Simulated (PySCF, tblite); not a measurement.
# C₅H₈O₃Si: geometry, infrared bands and NMR shifts

What infrared bands and NMR shifts should C₅H₈O₃Si (`CO[C@@H]([SiH3])C(=C=O)C=O`) show?

Programs: tblite 0.8.0 and PySCF 2.14.0, with density-fitted response routines of our own. Each step states its level of theory. These are calculated values for one molecule in the gas phase, unless marked as measured. Atoms are numbered from 0 throughout.

**1. The starting structure**

17 atoms, charge 0, multiplicity 1; geometry from: force field or distance geometry start.

Bonds of the start (Å): C0–O1 1.37, O1–C2 1.42, C2–Si3 1.87, C2–C4 1.47, C4–C5 1.31, C5–O6 1.24, C4–C7 1.48, C7–O8 1.28, C0–H9 1.12, C0–H10 1.10, C0–H11 1.12, C2–H12 1.12, Si3–H13 1.45, Si3–H14 1.48, Si3–H15 1.47, C7–H16 1.09.

**2. Geometry optimisation with GFN2-xTB**

Job settings and geometry (Å):

```
{"job": {"kind": "relax", "xc": "GFN2-xTB", "basis": "xTB"}, "charge": 0, "multiplicity": 1}
C     -1.940300     0.955100    -0.794300
O     -0.878500     0.103200    -0.962800
C     -0.228500     0.045600     0.295100
Si    -0.314600    -1.741300     0.844000
C      1.162600     0.476800     0.093500
C      1.678400     1.526700     0.693300
O      2.155000     2.523000     1.254200
C      2.023200    -0.288600    -0.831600
O      3.164500    -0.677500    -0.414400
H     -2.665900     0.605300    -0.014300
H     -1.565100     1.958900    -0.555400
H     -2.511000     0.970800    -1.752500
H     -0.768400     0.694900     1.034700
H     -1.533900    -2.343300     0.344200
H     -0.294900    -1.766100     2.319200
H      0.814800    -2.497500     0.279400
H      1.695700    -0.533900    -1.842300
```

Launch:

```console
OMP_NUM_THREADS=1 python probes_run.py task.json out
```

This one command runs all jobs of the session in turn.

What it wrote:

```text
step      E/eV     max force
  0    -778.44305    6.130
  1    -778.33564   14.307
  2    -778.97133    4.607
  3    -779.02690    2.781
  4    -779.10775    0.568
  5    -779.14265    0.832
  6    -779.19434    1.142
  7    -779.23003    0.541
  8    -779.24701    0.343
  9    -779.26434    0.490
 10    -779.27960    0.617
 11    -779.29445    0.561
 12    -779.30957    0.336
 13    -779.32476    0.293
 14    -779.34002    0.324
 15    -779.35559    0.245
 16    -779.37130    0.310
 17    -779.38693    0.324
 18    -779.40095    0.303
 19    -779.41145    0.266
 20    -779.42003    0.317
 21    -779.42578    0.665
 22    -779.43497    0.227
 23    -779.44281    0.211
 24    -779.44953    0.194
 25    -779.45378    0.221
 26    -779.46159    0.245
 27    -779.46944    0.240
 28    -779.47524    0.172
 29    -779.47810    0.223
 30    -779.47958    0.245
 31    -779.48254    0.153
 32    -779.48518    0.134
 33    -779.48692    0.113
 34    -779.48796    0.078
 35    -779.48897    0.076
 36    -779.49023    0.111
 37    -779.49198    0.106
 38    -779.49395    0.129
 39    -779.49625    0.148
 40    -779.49862    0.127
 41    -779.50096    0.110
 42    -779.50313    0.132
 43    -779.50501    0.104
 44    -779.50648    0.097
 45    -779.50762    0.080
 46    -779.50861    0.080
 47    -779.50960    0.090
 48    -779.51057    0.099
 49    -779.51138    0.081
 50    -779.51204    0.060
 51    -779.51270    0.062
 52    -779.51361    0.079
 53    -779.51503    0.172
 54    -779.51660    0.176
 55    -779.51888    0.202
 56    -779.52077    0.209
 57    -779.52223    0.172
 58    -779.52385    0.132
 59    -779.52722    0.163
 60    -779.53187    0.208
 61    -779.53710    0.260
 62    -779.53774    0.443
 63    -779.54769    0.283
 64    -779.55340    0.216
 65    -779.56228    0.337
 66    -779.57019    0.244
 67    -779.57531    0.283
 68    -779.58009    0.250
 69    -779.58434    0.170
 70    -779.59094    0.154
 71    -779.59453    0.152
 72    -779.59898    0.125
 73    -779.60211    0.145
 74    -779.60508    0.142
 75    -779.60739    0.135
 76    -779.60894    0.125
 77    -779.61027    0.101
 78    -779.61162    0.112
 79    -779.61292    0.080
 80    -779.61391    0.066
 81    -779.61471    0.061
 82    -779.61549    0.060
 83    -779.61619    0.058
 84    -779.61672    0.053
 85    -779.61715    0.047
 86    -779.61762    0.060
 87    -779.61821    0.070
 88    -779.61881    0.056
 89    -779.61933    0.055
 90    -779.61981    0.056
 91    -779.62035    0.054
 92    -779.62101    0.058
 93    -779.62168    0.053
 94    -779.62229    0.055
 95    -779.62284    0.060
 96    -779.62344    0.056
 97    -779.62403    0.053
 98    -779.62466    0.052
 99    -779.62536    0.064
100    -779.62622    0.065
101    -779.62705    0.068
102    -779.62776    0.068
103    -779.62830    0.083
104    -779.62892    0.071
105    -779.62954    0.094
106    -779.62960    0.244
107    -779.62994    0.036
108    -779.63013    0.053
109    -779.63049    0.130
110    -779.63092    0.142
111    -779.63137    0.091
112    -779.63161    0.034
113    -779.63168    0.021
114    -779.63172    0.020
115    -779.63175    0.015
116    -779.63179    0.018
117    -779.63181    0.024
118    -779.63184    0.023
119    -779.63187    0.019
120    -779.63190    0.016
121    -779.63193    0.014
122    -779.63195    0.012
123    -779.63197    0.010
124    -779.63199    0.011
125    -779.63201    0.016
126    -779.63203    0.012
127    -779.63205    0.010
```

Step by step: (not every step is listed) (the energy doesn't fall at every step)

```csv
step,energy from step 0 (eV),largest force (eV/Å)
0,0.0000,6.1304
1,0.1074,14.3066
2,-0.5283,4.6072
3,-0.5838,2.7813
4,-0.6647,0.5679
5,-0.6996,0.8324
6,-0.7513,1.1421
7,-0.7870,0.5413
8,-0.8040,0.3427
19,-0.9684,0.2656
30,-1.0365,0.2445
41,-1.0579,0.1098
52,-1.0706,0.0789
63,-1.1046,0.2826
74,-1.1620,0.1419
85,-1.1741,0.0466
96,-1.1804,0.0556
107,-1.1869,0.0364
118,-1.1888,0.0228
122,-1.1889,0.0117
123,-1.1889,0.0099
124,-1.1889,0.0114
125,-1.1890,0.0157
126,-1.1890,0.0121
127,-1.1890,0.0099
```

Distances of close pairs at the start and the end, largest changes first:

```csv
bond,before (Å),after (Å),change (Å)
C5–O6,1.239,1.157,-0.082
C7–O8,1.276,1.205,-0.071
C2–C4,1.470,1.529,+0.059
C2–Si3,1.871,1.924,+0.052
C0–O1,1.372,1.408,+0.036
C0–H11,1.115,1.088,-0.027
C0–H9,1.121,1.097,-0.024
C4–C7,1.477,1.455,-0.022
```

The next job starts from the end point, and lists it.

**3. Vibrational analysis with GFN2-xTB**

Job settings and geometry (Å):

```
{"job": {"kind": "ir", "xc": "GFN2-xTB", "basis": "xTB"}, "charge": 0, "multiplicity": 1}
C     -1.592788     1.065898    -1.154065
O     -1.112193    -0.183155    -0.716013
C     -0.359572    -0.146758     0.470169
Si    -0.252308    -1.985466     1.024773
C      1.015883     0.483395     0.248279
C      1.406795     1.453622     1.031375
O      1.719608     2.296013     1.760062
C      1.797740     0.005323    -0.882029
O      2.885523     0.389477    -1.228644
H     -2.219302     1.535930    -0.386241
H     -0.768353     1.743344    -1.403163
H     -2.187754     0.874892    -2.044911
H     -0.885141     0.453677     1.228768
H     -1.623894    -2.420483     1.274127
H      0.554402    -2.009388     2.246051
H      0.363367    -2.766615    -0.040792
H      1.250990    -0.777674    -1.437656
```

What it wrote:

```text
mode    cm-1     km/mol
  1      26.2      0.06
  2      80.4      1.28
  3      83.9      4.72
  4     100.9      1.02
  5     111.0      3.87
  6     150.9      0.67
  7     162.0      3.17
  8     197.5      5.12
  9     224.1      4.41
 10     307.3      1.50
 11     363.8      3.39
 12     420.3      8.64
 13     496.6     28.46
 14     517.7     44.49
 15     535.7     15.84
 16     566.2     60.27
 17     668.2      2.83
 18     745.0    112.37
 19     761.7    132.02
 20     766.1     83.02
 21     783.8    411.75
 22     841.4     18.72
 23     914.9      0.62
 24     976.4     48.40
 25    1083.9    121.87
 26    1130.0     15.58
 27    1130.4     32.78
 28    1147.5     22.87
 29    1211.1     14.51
 30    1296.0     27.21
 31    1365.0     62.04
 32    1403.2      0.31
 33    1425.3     26.84
 34    1466.8      6.47
 35    1484.8      2.92
 36    1734.0    572.92
 37    2244.0   1366.65
 38    2271.9    398.46
 39    2298.9    244.03
 40    2320.5    252.44
 41    2793.4     65.32
 42    2838.5     59.91
 43    2911.9     44.13
 44    2934.0     37.46
 45    3031.4     14.59
```

The strongest bands and the atoms that carry them (share of the mass-weighted mode):

```csv
cm⁻¹,km/mol,atoms
762,132.0,"H13 19 %, C2 18 %, H14 16 %, C7 13 %"
784,411.8,"H13 28 %, H14 24 %, H15 22 %, Si3 14 %"
1084,121.9,"O1 49 %, C0 23 %, C2 20 %"
1734,572.9,"C7 59 %, O8 39 %"
2244,1366.7,"C5 67 %, O6 22 %"
2272,398.5,H14 94 %
2299,244.0,H13 96 %
2320,252.4,H15 96 %
```

**4. Shielding tensors: PBE0/pcSseg-1**

Settings changed since step 3:

```diff
@@ -1,2 +1,2 @@
-{"job": {"kind": "ir", "xc": "GFN2-xTB", "basis": "xTB"}, "charge": 0, "multiplicity": 1}
+{"job": {"kind": "nmr", "xc": "PBE0", "basis": "pcSseg-1"}, "charge": 0, "multiplicity": 1}
 C     -1.592788     1.065898    -1.154065
```

Level: GIAO PBE0/pcSseg-1 NMR shielding, non-relativistic, gas phase.

What it wrote:

```text
coarse grid: 15272 points
cycle   1  E = -709.4813349646  dE =  1.470e+00  |g| = 1.077e+00  |ddm| = 3.888e+00
cycle   2  E = -708.5012603276  dE =  9.801e-01  |g| = 2.440e+00  |ddm| = 4.685e+00
cycle   3  E = -709.6943903966  dE = -1.193e+00  |g| = 2.518e-01  |ddm| = 3.956e+00
cycle   4  E = -709.7031799780  dE = -8.790e-03  |g| = 1.787e-01  |ddm| = 4.495e-01
cycle   5  E = -709.7085242630  dE = -5.344e-03  |g| = 4.922e-02  |ddm| = 1.935e-01
cycle   6  E = -709.7090039035  dE = -4.796e-04  |g| = 1.735e-02  |ddm| = 5.547e-02
cycle   7  E = -709.7090554636  dE = -5.156e-05  |g| = 7.468e-03  |ddm| = 1.881e-02
cycle   8  E = -709.7090662516  dE = -1.079e-05  |g| = 2.087e-03  |ddm| = 8.466e-03
cycle   9  E = -709.7090674417  dE = -1.190e-06  |g| = 6.050e-04  |ddm| = 5.330e-03
final grid: 144568 points
cycle  10  E = -709.7948627700  dE =  1.242e-06  |g| = 1.787e-02  |ddm| = 3.018e-02
cycle  11  E = -709.7946670726  dE =  1.957e-04  |g| = 3.688e-02  |ddm| = 4.149e-02
cycle  12  E = -709.7949179952  dE = -2.509e-04  |g| = 3.882e-03  |ddm| = 3.105e-02
cycle  13  E = -709.7949208529  dE = -2.858e-06  |g| = 5.601e-04  |ddm| = 2.751e-03
cycle  14  E = -709.7949209064  dE = -5.347e-08  |g| = 2.079e-04  |ddm| = 7.781e-04
cycle  15  E = -709.7949209150  dE = -8.572e-09  |g| = 7.915e-05  |ddm| = 2.468e-04
cycle  16  E = -709.7949209160  dE = -1.053e-09  |g| = 2.377e-05  |ddm| = 8.977e-05
cycle  17  E = -709.7949209161  dE = -1.100e-10  |g| = 5.262e-06  |ddm| = 3.096e-05
converged SCF energy = -709.7949209161

GIAO shielding tensors (ppm)
atom      isotropic    diamagn.    paramagn.     s11        s22        s33       span
  0 C      127.562     245.496    -117.935     87.674    111.235    183.775     96.101
  1 O      304.077     397.549     -93.472    289.258    291.620    331.353     42.094
  2 C      116.498     245.421    -128.922     83.388     91.543    174.564     91.176
  3 Si     414.664     879.589    -464.925    386.386    401.032    456.574     70.188
  4 C      141.235     269.190    -127.954    104.064    140.248    179.394     75.330
  5 C       -6.447     261.887    -268.334    -98.564    -50.033    129.256    227.821
  6 O      -52.763     402.365    -455.127   -224.292    -48.962    114.967    339.258
  7 C       -4.484     242.857    -247.341   -100.425     -4.092     91.067    191.492
  8 O     -308.733     392.071    -700.804   -897.636   -403.944    375.380   1273.016
  9 H       28.744      29.789      -1.046     25.047     26.336     34.848      9.801
 10 H       27.857      30.427      -2.569     23.889     26.357     33.326      9.437
 11 H       27.907      28.632      -0.725     23.714     25.481     34.525     10.811
 12 H       27.789      32.955      -5.166     25.410     27.261     30.696      5.286
 13 H       27.613      28.841      -1.228     24.021     25.931     32.888      8.866
 14 H       27.871      28.799      -0.928     24.407     26.137     33.068      8.661
 15 H       27.649      28.820      -1.171     24.403     26.558     31.985      7.582
 16 H       22.212      29.637      -7.425     19.952     20.716     25.966      6.014
```

Run time: 51 s. Hardware: 1 thread of Intel Xeon Platinum 8259CL at 2.50GHz, shared host; peak memory 0.89 GiB.

The references, computed at this level on geometries of the same kind, shield at (ppm): 1H TMS 31.72, 13C TMS 186.9, 29Si TMS 349.2, 17O H2O 336.1. Their shielding less the atom's gives the shift. The references are single molecules in the gas phase, so shifts against H2O, NH3 or PH3 are not on the usual liquid scales. Atoms listed in one row are averaged.

```csv
atoms,environment,σ (ppm),δ (ppm),δ scaled to CDCl3
C5,central carbon of a ketene,-6.4,193.4,186.8
C7,aldehyde carbonyl carbon,-4.5,191.4,184.9
C2,allylic sp3 CH bonded to O and Si,116.5,70.4,66.8
C0,methyl carbon bonded to O,127.6,59.4,56.0
C4,terminal carbon of a ketene,141.2,45.7,42.7
H16,hydrogen on an aldehyde carbonyl carbon,22.21,9.51,9.07
"H13, H14, H15",hydrogen on a silicon bonded to C,27.71,4.01,–
H12,hydrogen on an allylic sp3 CH bonded to O and Si,27.79,3.93,3.81
"H9, H10, H11",hydrogen on a methyl carbon bonded to O,28.17,3.55,3.45
O8,aldehyde oxygen,-308.7,644.8,–
O6,carbonyl oxygen,-52.8,388.8,–
O1,ether oxygen,304.1,32.0,–
Si3,"silicon bonded to C, 3 H",414.7,-65.5,–
```

The scaled column applies a straight-line fit of computed shieldings to shifts measured in CDCl3 (root-mean-square error 0.16 ppm for H, 1.9 ppm for C).

Charges from the same density, by scheme (e):

```csv
atoms,Mulliken,IAO,Hirshfeld,ESP fit
C0,-0.02,-0.21,-0.04,-0.16
O1,-0.50,-0.38,-0.13,-0.21
C2,-0.11,-0.15,-0.03,-0.24
Si3,0.58,0.62,0.31,0.31
C4,-0.60,-0.29,-0.08,-0.39
C5,0.54,0.49,0.23,0.58
O6,-0.23,-0.25,-0.12,-0.29
C7,0.39,0.25,0.11,0.50
O8,-0.36,-0.42,-0.25,-0.48
```

Mayer bond orders: C0–O1 0.91, O1–C2 0.93, C2–Si3 0.83, C2–C4 0.95, C4–C5 1.58, C5–O6 2.20, C4–C7 1.00, C7–O8 2.03.

**5. Outcome**

| quantity | value |
| --- | --- |
| strongest single infrared mode (GFN2-xTB) | 2244 cm⁻¹, 1367 km/mol |
| zero-point energy (GFN2-xTB) | 71.9 kcal/mol |
| 13C shifts against TMS (PBE0/pcSseg-1) | 193.4, 191.4, 70.4, 59.4, 45.7 ppm |
| 1H shifts against TMS (PBE0/pcSseg-1, means over atoms taken as alike) | 9.51, 4.01, 3.93, 3.55 ppm |
| 17O shifts against H2O (PBE0/pcSseg-1) | 644.8, 388.8, 32.0 ppm |
| 29Si shifts against TMS (PBE0/pcSseg-1) | -65.5 ppm |

**Reading.** Relaxing lowered the energy by 1.189 eV in 127 steps; the bonded pair that moved most is C5–O6, from 1.239 to 1.157 Å. No mode is imaginary among the 45: a minimum at this level. The strongest single mode, at 2244 cm⁻¹, moves mainly C5. Unscaled tight-binding wavenumbers are off by several per cent, some by more. Its intensities can rank the bands wrongly. H16 (hydrogen on an aldehyde carbonyl carbon) lies farthest downfield among hydrogen, at 9.51 ppm; deshielded by the polar, anisotropic C=O bond. At PBE0/pcSseg-1: The largest span, 1273 ppm, is at O8, where the paramagnetic term is -701 ppm.
